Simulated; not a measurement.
# Rb2Pd: one candidate of a structure search, part 2 of 2

The task: take a trial cell of Rb2Pd to zero force and stress.

DFT PBE, scalar-relativistic, plane waves, PAW.

## (4) Spin check on a coarse mesh

Contents of input.yaml:

```yaml
crystal:
  lattice:
    - [4.1013642061, 0.0, 0.0]
    - [-2.050682103, 3.5518855926, 0.0]
    - [0.0, 0.0, 10.5517404626]
  atoms:
    - { symbol: Rb, position: [0.0, 0.0, 0.7798794073] }
    - { symbol: Rb, position: [0.0, 0.0, 0.2201205927] }
    - { symbol: Pd, position: [0.0, 0.0, 0.5], spin: 1.0 }
basis:
  ecutwfc: 420
kpoints:
  mp_grid: { grid: [6, 6, 2] }
hamiltonian:
  xc: pbe
scf:
  occupations: { method: gaussian, width: 0.1 }
  lower_state_search: "off"
output:
  forces: true
  stress: true
  eigenvalues: true
  populations: true
magnetization:
  spin_polarized: true
```

On the command line:

```console
$ dft run input.yaml --threads 1 --pin off --max-ram 2560MiB --backend cpu --events-out ev --progress --plain --runs-dir out
```

Output, cut to the lines that bear on the results:

```text
[...]
SCF converged after 17 iterations
Magnetization: -0.0000 μB (18.0000 up, 18.0000 down)
Absolute magnetization: 0.0000 μB (∫|ρ↑−ρ↓|, with the PAW one-centre terms)
Spin contamination: 0.0000 ħ² per cell (⟨S²⟩ above its minimum at these occupations)
Per-site moments (μB) at R_I (Å): [(-1.4963665101795904e-7, 1.2182011324955657), (-1.496366510229098e-7, 1.2182011324955653), (-2.302638708628594e-6, 1.2182011324955653)]
Free energy (F): -13505.675298 eV
[...]
E sigma→0 (E₀):  -13505.671166 eV
Entropy (-TS):   -0.008265 eV (-2.755 meV/atom)
Fermi energy:    4.334134 eV
[...]
--- Forces (eV/Å), atoms counted from 1 ---
  atom   1  Rb     0.00000000    -0.00000000    -0.00453745
  atom   2  Rb     0.00000000     0.00000000     0.00453745
  atom   3  Pd     0.00000000     0.00000000     0.00000000
[...]
--- Stress (GPa, compression-positive) ---
       -0.044272      -0.000000       0.000000
       -0.000000      -0.044272       0.000000
        0.000000       0.000000      -0.029229
  P = ⅓ Tr σ = -0.0393 GPa (-0.393 kbar)
--- Band table (eV; the first three rows and the last of 28) ---
  k-point 0 ↑: bands = ["-78.3885", "-44.2902", "-44.1399", "-44.1399", "-24.3422", "-24.3384", "-8.4880", "-8.3758", "-8.2678", "-8.2678", "-8.2654", "-8.2654", "1.9070", "2.7310", "3.1848", "3.1848", "3.2613", "3.2613", "3.6952", "3.7129", "6.1399", "7.4092", "8.8523"]
[...]
--- Löwdin populations: 3 sites ---
  site symbol       q [e]    m [muB]
     0     Rb      8.8299     0.0000
     1     Rb      8.8299     0.0000
     2     Pd     17.7897    -0.0000
  spilling = 0.015295 (of n_electrons = 36.000000)
```

Wall time 6.5 s (1 thread of Intel Xeon Platinum 8488C (Sapphire Rapids), shared host); peak memory 0.45 GiB.

By site:

| atom | Löwdin electrons |
| --- | --- |
| Rb1 | 8.83 |
| Rb2 | 8.83 |
| Pd3 | 17.79 |

The Löwdin counts miss 0.55 of the 36 electrons, which the atomic orbitals do not span, so they are no charges.

The same cell is solved with trial moments on Pd. The largest site moment that stays is 0.00 μB and the cell's total 0.00 μB. The workflow keeps spin only above 0.25 μB on a site, so the next run goes without spin.

## (5) Final relaxation

The end of the coarse run is made exact in the group found at a tolerance of 0.06 Å and reduced to its primitive cell.

Contents of input.yaml:

```yaml
crystal:
  lattice:
    - [4.1013642061, 0.0, 0.0]
    - [-2.050682103, 3.5518855926, 0.0]
    - [0.0, 0.0, 10.5517404626]
  atoms:
    - { symbol: Rb, position: [0.0, 0.0, 0.7798794073] }
    - { symbol: Rb, position: [0.0, 0.0, 0.2201205927] }
    - { symbol: Pd, position: [0.0, 0.0, 0.5] }
basis:
  ecutwfc: 420
kpoints:
  mp_grid: { grid: [12, 12, 6] }
hamiltonian:
  xc: pbe
scf:
  occupations: { method: gaussian, width: 0.1 }
output:
  forces: true
  stress: true
  eigenvalues: true
  write_density: true
  write_potential: true
  elf: true
  volumetric_format: npy
relax:
  adjacent_minimum: "off"
  f_tol: 0.01
  max_steps: 80
  cell: { stress_tol: 0.05 }
```

On the command line:

```console
$ dft run input.yaml --threads 1 --pin off --max-ram 2560MiB --backend cpu --events-out ev --progress --plain --runs-dir out
```

Output:

```text
Warning: RAYON_NUM_THREADS=1 ignored (pool sized by the plan → 1); use --threads N
Engine: dft, x86_64-unknown-linux-gnu
Pseudopotentials: kind: paw
Pseudopotential: Rb, paw, valence charge 9, recommended cutoff 420 eV (normal), Rb.paw
Pseudopotential: Pd, paw, valence charge 18, recommended cutoff 420 eV (normal), Pd.paw
Functional definition: PBE
  parameter kappa = 0.804
  parameter beta = 0.06672455060314922
  exchange = pbe_x(kappa = kappa, mu = beta*pi^2/3)
  correlation = pbe_c(beta = beta)
Crystal: 3 atoms, lattice volume = 153.713 Å³
Basis set: ecut = 420 eV, 2987 PW (Γ), exchange–correlation on 60×60×144 points (8 copies of the dense FFT grid, shifted against one another)
Bands: 22, of which v1, the nominal top of the filled ones, is band 18 counted from 1 (17 counted from 0)
Symmetry: 24 space group operations
Space group: P6/mmm (ITA 191), of the structure as read, at distance tolerance 5.4e-5 Å
k-points: 76 of 864
Non-local potential: Rb, projectors of the file, l = 0: 3, l = 1: 2, l = 2: 2
Non-local potential: Pd, projectors of the file, l = 0: 2, l = 1: 2, l = 2: 2, l = 3: 1
PAW form: soft (Blöchl's): semilocal exchange-correlation on the pseudo side does not see the compensation charge
PAW one-centre angular grid: Rb, 110 points (default); XC on 64 Gauss nodes
PAW one-centre angular grid: Pd, 590 points (default); XC on 64 Gauss nodes
Initial density: superposition of atomic densities (neutral atoms: chi_scale 0, normalization atom), corrected by the library's trained network
Initial wavefunctions: pseudopotential atomic-orbital guess
Functional: x = pbe(κ = 0.804, μ = 0.2195149727645171), c = pbe(β = 0.06672455060314922)
SCF iter   1: F=—  HF=-13505.647982 eV  |F-HF|=—  |Δ(HF+E_count)|=         —  Δρ=2.63e-3  dr2=1.41e-2  ethr=1.77e-3  ⟨swp⟩=6.3  Hψ=8249  notcnv=0
preconditioner: auto → Kerker (q_TF=auto, 2.142 Å⁻¹)  [metal: Δε(μ)=0.039 eV  Ē_g=8.648 eV  σ=0.100 eV  W_gap=0.21  n_scr=36 (ndim 8)  ℏωp=14.7 eV  f_vac=0.000  D(μ)=1.46/eV (n_scr^D=4)]
SCF iter   2: F=—  HF=-13505.650241 eV  |F-HF|=—  |Δ(HF+E_count)|=   2.26e-3  Δρ=1.61e-3  dr2=7.48e-3  ethr=3.93e-5  ⟨swp⟩=2.0  Hψ=2703  notcnv=0
SCF iter   3: F=—  HF=-13505.651035 eV  |F-HF|=—  |Δ(HF+E_count)|=   7.94e-4  Δρ=9.99e-4  dr2=3.80e-3  ethr=2.08e-5  ⟨swp⟩=2.0  Hψ=1984  notcnv=0  defer=4
SCF iter   4: F=—  HF=-13505.651896 eV  |F-HF|=—  |Δ(HF+E_count)|=   8.62e-4  Δρ=3.85e-4  dr2=8.68e-4  ethr=1.05e-5  ⟨swp⟩=2.1  Hψ=2128  notcnv=0
SCF iter   5: F=—  HF=-13505.651951 eV  |F-HF|=—  |Δ(HF+E_count)|=   5.46e-5  Δρ=1.57e-4  dr2=8.88e-5  ethr=2.41e-6  ⟨swp⟩=2.1  Hψ=2215  notcnv=0
SCF iter   6: F=—  HF=-13505.651967 eV  |F-HF|=—  |Δ(HF+E_count)|=   1.59e-5  Δρ=4.57e-5  dr2=1.01e-5  ethr=2.47e-7  ⟨swp⟩=2.1  Hψ=2116  notcnv=0
SCF iter   7: F=—  HF=-13505.651967 eV  |F-HF|=—  |Δ(HF+E_count)|=   2.54e-7  Δρ=2.36e-5  dr2=1.99e-6  ethr=2.81e-8  ⟨swp⟩=1.8  Hψ=2033  notcnv=0
SCF iter   8: F=—  HF=-13505.651967 eV  |F-HF|=—  |Δ(HF+E_count)|=   1.22e-8  Δρ=5.72e-6  dr2=1.01e-7  ethr=5.52e-9  ⟨swp⟩=2.0  Hψ=2090  notcnv=0
SCF iter   9: F=-13505.651967 eV  HF=-13505.651967 eV  |F-HF|=5.92e-9  |Δ(HF+E_count)|=   2.79e-8  Δρ=1.47e-6  dr2=1.52e-8  ethr=2.78e-10  ⟨swp⟩=10.1  Hψ=11678  notcnv=0
SCF 1 converged in 9 iterations: F = -13505.651967 eV  dr2 = 1.52e-8
relax step   1: F+E_penalty+E_count = -13505.65196662 eV  Δ(F+E_penalty+E_count) = +0.000e0 eV  max|allowed force component| = 3.871e-2 eV/Å  Δτ_max = 0.0000 Å  P = -0.070 GPa  Ω = 153.713 Å³  (9 SCF iters, dr2 threshold 1.00e-7 eV, accepted)
Crystal: 3 atoms, lattice volume = 153.896 Å³
Basis set: ecut = 420 eV, 2975 PW (Γ), exchange–correlation on 60×60×144 points (8 copies of the dense FFT grid, shifted against one another)
Initial density: handed on by an earlier stage of this run
Initial wavefunctions: those handed on with the density
iter 1 solved again at ethr=2.18e-6 eV; its pass at ethr=3.10e-3 eV (dr2=7.84e-4 eV) is discarded
SCF iter   1: F=—  HF=-13505.654039 eV  |F-HF|=—  |Δ(HF+E_count)|=         —  Δρ=5.00e-4  dr2=8.03e-4  ethr=2.18e-6  ⟨swp⟩=2.2  Hψ=10671  notcnv=0
preconditioner: auto → Kerker (q_TF=auto, 2.142 Å⁻¹)  [metal: Δε(μ)=0.002 eV  Ē_g=8.641 eV  σ=0.100 eV  W_gap=0.01  n_scr=36 (ndim 8)  ℏωp=14.7 eV  f_vac=0.000  D(μ)=1.51/eV (n_scr^D=4)]
SCF iter   2: F=—  HF=-13505.653940 eV  |F-HF|=—  |Δ(HF+E_count)|=   9.88e-5  Δρ=2.72e-4  dr2=4.74e-4  ethr=2.18e-6  ⟨swp⟩=2.0  Hψ=1977  notcnv=0
SCF iter   3: F=—  HF=-13505.653902 eV  |F-HF|=—  |Δ(HF+E_count)|=   3.78e-5  Δρ=1.57e-4  dr2=1.67e-4  ethr=1.32e-6  ⟨swp⟩=1.0  Hψ=1672  notcnv=0
SCF iter   4: F=—  HF=-13505.653896 eV  |F-HF|=—  |Δ(HF+E_count)|=   6.45e-6  Δρ=5.89e-5  dr2=2.13e-5  ethr=4.64e-7  ⟨swp⟩=2.6  Hψ=2480  notcnv=0
SCF iter   5: F=—  HF=-13505.653894 eV  |F-HF|=—  |Δ(HF+E_count)|=   2.14e-6  Δρ=1.41e-5  dr2=8.15e-7  ethr=5.92e-8  ⟨swp⟩=1.1  Hψ=1790  notcnv=0
SCF iter   6: F=-13505.653894 eV  HF=-13505.653894 eV  |F-HF|=9.43e-9  |Δ(HF+E_count)|=   9.19e-8  Δρ=5.77e-6  dr2=7.47e-8  ethr=8.33e-10  ⟨swp⟩=11.3  Hψ=13377  notcnv=0
SCF 2 converged in 6 iterations: F = -13505.653894 eV  dr2 = 7.47e-8
relax step   2: F+E_penalty+E_count = -13505.65389394 eV  Δ(F+E_penalty+E_count) = -1.927e-3 eV  max|allowed force component| = 3.720e-2 eV/Å  Δτ_max = 0.0125 Å  P = -0.050 GPa  Ω = 153.896 Å³  energy of the carried Pulay correction = -6.914e-6 eV  (6 SCF iters, dr2 threshold 3.00e-7 eV, accepted)
Crystal: 3 atoms, lattice volume = 154.846 Å³
iter 1 solved again at ethr=6.09e-5 eV; its pass at ethr=3.10e-3 eV (dr2=2.19e-2 eV) is discarded
SCF iter   1: F=—  HF=-13505.658157 eV  |F-HF|=—  |Δ(HF+E_count)|=         —  Δρ=1.71e-3  dr2=2.28e-2  ethr=6.09e-5  ⟨swp⟩=1.3  Hψ=9210  notcnv=0
preconditioner: auto → Kerker (q_TF=auto, 2.139 Å⁻¹)  [metal: Δε(μ)=0.046 eV  Ē_g=8.680 eV  σ=0.100 eV  W_gap=0.25  n_scr=36 (ndim 8)  ℏωp=14.6 eV  f_vac=0.000  D(μ)=1.37/eV (n_scr^D=4)]
SCF iter   2: F=—  HF=-13505.656323 eV  |F-HF|=—  |Δ(HF+E_count)|=   1.83e-3  Δρ=9.96e-4  dr2=4.36e-3  ethr=6.09e-5  ⟨swp⟩=2.0  Hψ=2012  notcnv=0
SCF iter   3: F=—  HF=-13505.655923 eV  |F-HF|=—  |Δ(HF+E_count)|=   4.01e-4  Δρ=3.92e-4  dr2=3.32e-3  ethr=1.21e-5  ⟨swp⟩=2.0  Hψ=2066  notcnv=0
SCF iter   4: F=—  HF=-13505.655558 eV  |F-HF|=—  |Δ(HF+E_count)|=   3.65e-4  Δρ=1.90e-4  dr2=1.10e-4  ethr=9.21e-6  ⟨swp⟩=1.1  Hψ=1682  notcnv=0
SCF iter   5: F=—  HF=-13505.655560 eV  |F-HF|=—  |Δ(HF+E_count)|=   1.82e-6  Δρ=1.38e-4  dr2=8.94e-5  ethr=3.05e-7  ⟨swp⟩=2.0  Hψ=2118  notcnv=0
SCF iter   6: F=—  HF=-13505.655551 eV  |F-HF|=—  |Δ(HF+E_count)|=   9.12e-6  Δρ=1.94e-5  dr2=9.69e-7  ethr=2.48e-7  ⟨swp⟩=2.5  Hψ=2371  notcnv=0
SCF iter   7: F=—  HF=-13505.655551 eV  |F-HF|=—  |Δ(HF+E_count)|=   3.06e-7  Δρ=9.90e-6  dr2=3.24e-7  ethr=6.40e-10  ⟨swp⟩=11.2  Hψ=13088  notcnv=0
SCF iter   8: F=-13505.655551 eV  HF=-13505.655551 eV  |F-HF|=6.13e-9  |Δ(HF+E_count)|=   8.15e-8  Δρ=2.05e-6  dr2=1.19e-8  ethr=6.40e-10  ⟨swp⟩=9.0  Hψ=10651  notcnv=0
SCF 3 converged in 8 iterations: F = -13505.655551 eV  dr2 = 1.19e-8
relax step   3: F+E_penalty+E_count = -13505.65555138 eV  Δ(F+E_penalty+E_count) = -1.657e-3 eV  max|allowed force component| = 1.128e-2 eV/Å  Δτ_max = 0.0063 Å  P = +0.026 GPa  Ω = 154.846 Å³  energy of the carried Pulay correction = -4.269e-5 eV  (8 SCF iters, dr2 threshold 2.30e-7 eV, accepted)
Crystal: 3 atoms, lattice volume = 155.516 Å³
Basis set: ecut = 420 eV, 2993 PW (Γ), exchange–correlation on 60×60×144 points (8 copies of the dense FFT grid, shifted against one another)
iter 1 solved again at ethr=3.18e-6 eV; its pass at ethr=3.10e-3 eV (dr2=1.15e-3 eV) is discarded
SCF iter   1: F=—  HF=-13505.655742 eV  |F-HF|=—  |Δ(HF+E_count)|=         —  Δρ=5.29e-4  dr2=1.31e-3  ethr=3.18e-6  ⟨swp⟩=2.5  Hψ=8995  notcnv=0
preconditioner: auto → Kerker (q_TF=auto, 2.138 Å⁻¹)  [metal: Δε(μ)=0.026 eV  Ē_g=8.647 eV  σ=0.100 eV  W_gap=0.14  n_scr=36 (ndim 8)  ℏωp=14.6 eV  f_vac=0.000  D(μ)=1.46/eV (n_scr^D=4)]
SCF iter   2: F=—  HF=-13505.655614 eV  |F-HF|=—  |Δ(HF+E_count)|=   1.28e-4  Δρ=3.29e-4  dr2=1.35e-4  ethr=3.18e-6  ⟨swp⟩=2.0  Hψ=2085  notcnv=0
SCF iter   3: F=—  HF=-13505.655592 eV  |F-HF|=—  |Δ(HF+E_count)|=   2.26e-5  Δρ=8.49e-5  dr2=6.02e-5  ethr=3.75e-7  ⟨swp⟩=2.0  Hψ=2957  notcnv=0
SCF iter   4: F=—  HF=-13505.655607 eV  |F-HF|=—  |Δ(HF+E_count)|=   1.53e-5  Δρ=3.07e-5  dr2=6.98e-6  ethr=1.67e-7  ⟨swp⟩=1.0  Hψ=1672  notcnv=0
SCF iter   5: F=—  HF=-13505.655602 eV  |F-HF|=—  |Δ(HF+E_count)|=   5.28e-6  Δρ=5.59e-6  dr2=3.52e-7  ethr=1.94e-8  ⟨swp⟩=1.2  Hψ=1688  notcnv=0
SCF iter   6: F=—  HF=-13505.655602 eV  |F-HF|=—  |Δ(HF+E_count)|=   3.73e-8  Δρ=1.49e-6  dr2=1.17e-8  ethr=9.78e-10  ⟨swp⟩=2.2  Hψ=2176  notcnv=0
SCF iter   7: F=-13505.655602 eV  HF=-13505.655602 eV  |F-HF|=1.33e-9  |Δ(HF+E_count)|=   1.01e-9  Δρ=7.82e-7  dr2=2.95e-9  ethr=2.23e-11  ⟨swp⟩=8.2  Hψ=10139  notcnv=0
SCF 4 converged in 7 iterations: F = -13505.655602 eV  dr2 = 2.95e-9
relax step   4: F+E_penalty+E_count = -13505.65560194 eV  Δ(F+E_penalty+E_count) = -5.057e-5 eV  max|allowed force component| = 1.074e-3 eV/Å  Δτ_max = 0.0046 Å  P = -0.004 GPa  Ω = 155.516 Å³  energy of the carried Pulay correction = -6.779e-5 eV  (7 SCF iters, dr2 threshold 8.03e-9 eV, accepted)
Initial wavefunctions: pseudopotential atomic-orbital guess (no wavefunctions were taken with the density)
iter 1 solved again at ethr=4.11e-7 eV; its pass at ethr=3.10e-3 eV (dr2=1.48e-4 eV) is discarded
SCF iter   1: F=—  HF=-13505.655411 eV  |F-HF|=—  |Δ(HF+E_count)|=         —  Δρ=6.41e-5  dr2=2.11e-7  ethr=4.11e-7  ⟨swp⟩=3.1  Hψ=13005  notcnv=0
eigensolver tolerance schedule: the retry pair's looser diagonalisation over-reported the residual by 698.81 of it (diagonalisation noise at 0.10 of the residual, at the tolerance the schedule requests for it); recorded, not acted on — ethr = c·dr2/N_el stays at c = 1.0e-1
preconditioner: auto → Kerker (q_TF=auto, 2.138 Å⁻¹)  [metal: Δε(μ)=0.028 eV  Ē_g=8.640 eV  σ=0.100 eV  W_gap=0.16  n_scr=36 (ndim 8)  ℏωp=14.6 eV  f_vac=0.000  D(μ)=1.47/eV (n_scr^D=4)]
SCF iter   2: F=—  HF=-13505.655581 eV  |F-HF|=—  |Δ(HF+E_count)|=   1.71e-4  Δρ=3.22e-5  dr2=4.71e-8  ethr=5.87e-10  ⟨swp⟩=2.6  Hψ=3068  notcnv=0
SCF iter   3: F=—  HF=-13505.655632 eV  |F-HF|=—  |Δ(HF+E_count)|=   5.03e-5  Δρ=2.38e-6  dr2=1.82e-9  ethr=1.31e-10  ⟨swp⟩=2.0  Hψ=2577  notcnv=0
SCF iter   4: F=—  HF=-13505.655632 eV  |F-HF|=—  |Δ(HF+E_count)|=   2.56e-7  Δρ=3.50e-7  dr2=3.32e-10  ethr=5.04e-12  ⟨swp⟩=2.2  Hψ=2581  notcnv=0
SCF iter   5: F=—  HF=-13505.655632 eV  |F-HF|=—  |Δ(HF+E_count)|=  1.42e-10  Δρ=3.51e-7  dr2=3.40e-10  ethr=1.00e-12  ⟨swp⟩=2.0  Hψ=2971  notcnv=0
SCF iter   6: F=—  HF=-13505.655632 eV  |F-HF|=—  |Δ(HF+E_count)|=  2.42e-10  Δρ=1.51e-7  dr2=4.58e-11  ethr=1.00e-12  ⟨swp⟩=2.0  Hψ=2073  notcnv=0
SCF iter   7: F=-13505.655632 eV  HF=-13505.655632 eV  |F-HF|=7.28e-12  |Δ(HF+E_count)|=  3.98e-10  Δρ=2.70e-8  dr2=3.18e-12  ethr=1.00e-12  ⟨swp⟩=6.0  Hψ=7358  notcnv=0
SCF 5 converged in 7 iterations: F = -13505.655632 eV  dr2 = 3.18e-12
relax step   5: F+E_penalty+E_count = -13505.65563177 eV  Δ(F+E_penalty+E_count) = -2.983e-5 eV  max|allowed force component| = 1.102e-3 eV/Å  Δτ_max = 0.0000 Å  P = -0.005 GPa  Ω = 155.516 Å³  stress off target by 5.66e-3 GPa  SCF on the basis re-selected at this cell (its energy is not comparable with the rows above)  (7 SCF iters)
basis re-selected at this cell: Δ(F+E_penalty+E_count) = -2.983e-5 eV, ΔP = -0.001 GPa vs the last step (what re-selecting the basis moved, of the pressure what is left beyond the Pulay correction that the steps carried, after the strain that the cell walked since its last selection, with what the two solves' SCF thresholds leave and, on support functions, any second-order correction that the steps lacked; it is no measure of the basis error at this ecutwfc). This SCF's stress stands 5.66e-3 GPa from its target on what of the cell is left free (relax.cell.stress_tol is 5.00e-2 GPa) and its largest allowed force component is 1.10e-3 eV/Å (relax.f_tol is 1.00e-2 eV/Å): within both
SCF converged after 7 iterations
Free energy (F): -13505.655632 eV
Harris-Foulkes:  -13505.655632 eV  (|F-HF|=7.28e-12)
Internal energy: -13505.648258 eV  (E = F + TS)
E sigma→0 (E₀):  -13505.651945 eV
Entropy (-TS):   -0.007374 eV (-2.458 meV/atom)
Fermi energy:    4.226105 eV
--- Per-component energies (eV) ---
  E_band       = -584.570792
  E_kinetic    = 901.507486
  E_local      = -5788.855682  (includes V_loc(G=0)·N_el)
  E_nonlocal   = 567.650076
  E_hartree    = 2312.135591
  E_xc         = -426.652317
  E_vxc        = -480.935050  (∫ρ·V_xc dr)
  E_paw        = -8989.377184  (= ΣΔE_a)
  E_vpaw       = -408.208938  (= ΣTr[D̂ρ^β])
  E_aug_tail   = 0.000204  (compensation charges beyond the density's cutoff)
  E_ewald      = -2082.056432
  E_smearing   = -0.007374  (= −TS)
  E_closure    = -0.000000  (closes the sum)
  Σ components = -13505.655632   (vs F -13505.655632, Δ=0.00e0)
--- Forces (eV/Å), atoms counted from 1 ---
  atom   1  Rb     0.00000000     0.00000000    -0.00110233
  atom   2  Rb     0.00000000    -0.00000000     0.00110233
  atom   3  Pd     0.00000000    -0.00000000     0.00000000
  max |Σ_I F_I| component: 6.57e-32 eV/Å
--- Stress (GPa, compression-positive) ---
       -0.004299       0.000000       0.000000
       -0.000000      -0.004299       0.000000
        0.000000       0.000000      -0.005659
  P = ⅓ Tr σ = -0.0048 GPa (-0.048 kbar)
--- Band table (eV; the first three rows and the last of 76) ---
  k-point 0: bands = ["-78.4045", "-44.3243", "-44.1494", "-44.1494", "-24.4186", "-24.4139", "-8.5773", "-8.4490", "-8.3680", "-8.3680", "-8.3648", "-8.3648", "1.8732", "2.7011", "3.1310", "3.1310", "3.2505", "3.2505", "3.6806", "3.6874", "6.1563", "7.4724"]
  k-point 1: bands = ["-78.4045", "-44.3243", "-44.1494", "-44.1494", "-24.4183", "-24.4142", "-8.5693", "-8.4574", "-8.3685", "-8.3685", "-8.3643", "-8.3643", "1.9247", "2.6876", "3.1308", "3.1308", "3.2506", "3.2506", "3.2790", "4.1223", "6.0488", "7.4679"]
  k-point 2: bands = ["-78.4045", "-44.3243", "-44.1494", "-44.1494", "-24.4175", "-24.4150", "-8.5476", "-8.4799", "-8.3693", "-8.3693", "-8.3635", "-8.3635", "2.0644", "2.6146", "2.9866", "3.1304", "3.1304", "3.2506", "3.2506", "4.5331", "5.7980", "7.4530"]
  k-point 75: bands = ["-78.4045", "-44.3242", "-44.1505", "-44.1505", "-24.3775", "-24.3768", "-8.6781", "-8.6781", "-8.6673", "-8.6673", "-8.4364", "-8.4222", "2.8766", "2.8766", "3.0024", "3.2633", "3.2633", "5.7842", "5.7842", "5.8486", "6.3766", "6.3766"]
--- Relaxed structure (4 steps of the walk, 4 accepted, 1 SCFs on fresh bases) ---
  F+E_penalty+E_count = -13505.65563177 eV   max|allowed force component| = 1.102e-3 eV/Å   (the final SCF, on the basis selected at the relaxed cell)
  cell:  # Å, volume = 155.5156 Å³
    - [4.153282475382021, -2.9232912197322965e-11, 0.0]
    - [-2.0766412376656938, 3.596848132788164, 0.0]
    - [0.0, 0.0, 10.410228326500269]
  atoms:
    - { symbol: Rb, position: [-8.538786868046009e-50, -9.431230302799894e-50, 0.7809121558292165] }
    - { symbol: Rb, position: [-6.53214212280051e-50, -5.417940812259971e-50, 0.2190878441707835] }
    - { symbol: Pd, position: [1.5070928990846519e-49, 1.4849171115059865e-49, 0.5] }
```

It took 52 s on 1 thread of Intel Xeon Platinum 8488C (Sapphire Rapids), shared host; peak memory 0.56 GiB.

The steps of the relaxation:

```
step  energy from step 1 (eV/cell)  largest force component (eV/Å)  pressure (GPa)  volume (Å³)
   1                        0.0000                          0.0387           -0.07       153.71
   2                       -0.0019                          0.0372           -0.05       153.90
   3                       -0.0036                          0.0113            0.03       154.85
   4                       -0.0036                          0.0011            0.00       155.52
   5                       -0.0037                          0.0011            0.00       155.52
```

Step 1 is the start. Step 5 repeats the geometry before it on a plane-wave basis chosen anew for that cell, so its energy need not be comparable with the rows above.

|  | before | after | change |
| --- | --- | --- | --- |
| a (Å) | 4.101 | 4.153 | +1.3 % |
| b (Å) | 4.101 | 4.153 | +1.3 % |
| c (Å) | 10.552 | 10.410 | -1.3 % |
| volume (Å³/atom) | 51.24 | 51.84 | +1.2 % |
| shortest distance (Å) | 2.953 | 2.924 | -1.0 % |
| space group (0.01 Å) | P6/mmm | P6/mmm | same |

The run keeps the 24 symmetry operations of the start, so it could not have lowered the symmetry.

Density in a lattice plane of the grid's cell (edges 4.15 and 10.41 Å, at 0.000 of the third edge), which holds Rb and Pd.

Values in e/Å³, 12 rows by 6 columns:
```
 0.11  0.06  0.02  0.02  0.02  0.06
 2.05  0.98  0.07  0.02  0.07  0.98
 1.79  1.38  0.09  0.02  0.09  1.38
 0.32  0.15  0.03  0.02  0.03  0.15
 1.49  0.44  0.06  0.03  0.06  0.44
13.70  3.90  0.12  0.04  0.12  3.90
 1.49  0.44  0.06  0.03  0.06  0.44
 0.32  0.15  0.03  0.02  0.03  0.15
 1.79  1.38  0.09  0.02  0.09  1.38
 2.05  0.98  0.07  0.02  0.07  0.98
 0.11  0.06  0.02  0.02  0.02  0.06
 0.02  0.02  0.02  0.02  0.02  0.02
```
Columns run along the first of these edges and rows up along the second, over one cell in 6 and 12 even steps from the bottom left corner. Atoms in the plane (fractional): Rb at (1.00, 0.78), Rb at (1.00, 0.22), Pd at (0.00, 0.50).

ELF in the same plane.

Values, 12 rows by 6 columns:
```
0.32 0.14 0.06 0.26 0.06 0.14
0.77 0.86 0.20 0.04 0.20 0.86
0.33 0.86 0.28 0.02 0.28 0.86
0.33 0.17 0.05 0.08 0.05 0.17
0.45 0.29 0.17 0.12 0.17 0.29
0.22 0.52 0.15 0.11 0.15 0.52
0.45 0.29 0.17 0.12 0.17 0.29
0.33 0.17 0.05 0.08 0.05 0.17
0.33 0.86 0.28 0.02 0.28 0.86
0.77 0.86 0.20 0.04 0.20 0.86
0.32 0.14 0.06 0.26 0.06 0.14
0.08 0.14 0.38 0.56 0.38 0.14
```
Columns run along the first of these edges and rows up along the second, over one cell in 6 and 12 even steps from the bottom left corner. Atoms in the plane (fractional): Rb at (1.00, 0.78), Rb at (1.00, 0.22), Pd at (0.00, 0.50).

Both are smooth fields of the valence electrons: close to the nuclei they are not physical.

## (6) Summary of results

What follows sums up all 2 parts. Changes of volume or cell count from the first structure of part 1.

| quantity | value |
| --- | --- |
| symmetry at the end (tolerance 0.05 Å) | space group P6/mmm (No. 191) |
| conventional cell | a = 4.153 Å, b = 4.153 Å, c = 10.410 Å, α = 90.00°, β = 90.00°, γ = 120.00° |
| volume | 51.84 Å³/atom |
| energy over the elements | +0.63 eV/atom |
| gap on the mesh | none (metal) |

In words: The space group P6/mmm (No. 191) is kept, and the volume per atom grows by 48.5 % from the first guess. With a positive formation energy it can't be a ground state. No finished test with a distortion of lower symmetry is shown, so the end may be a saddle point. Other magnetic orders were not searched.
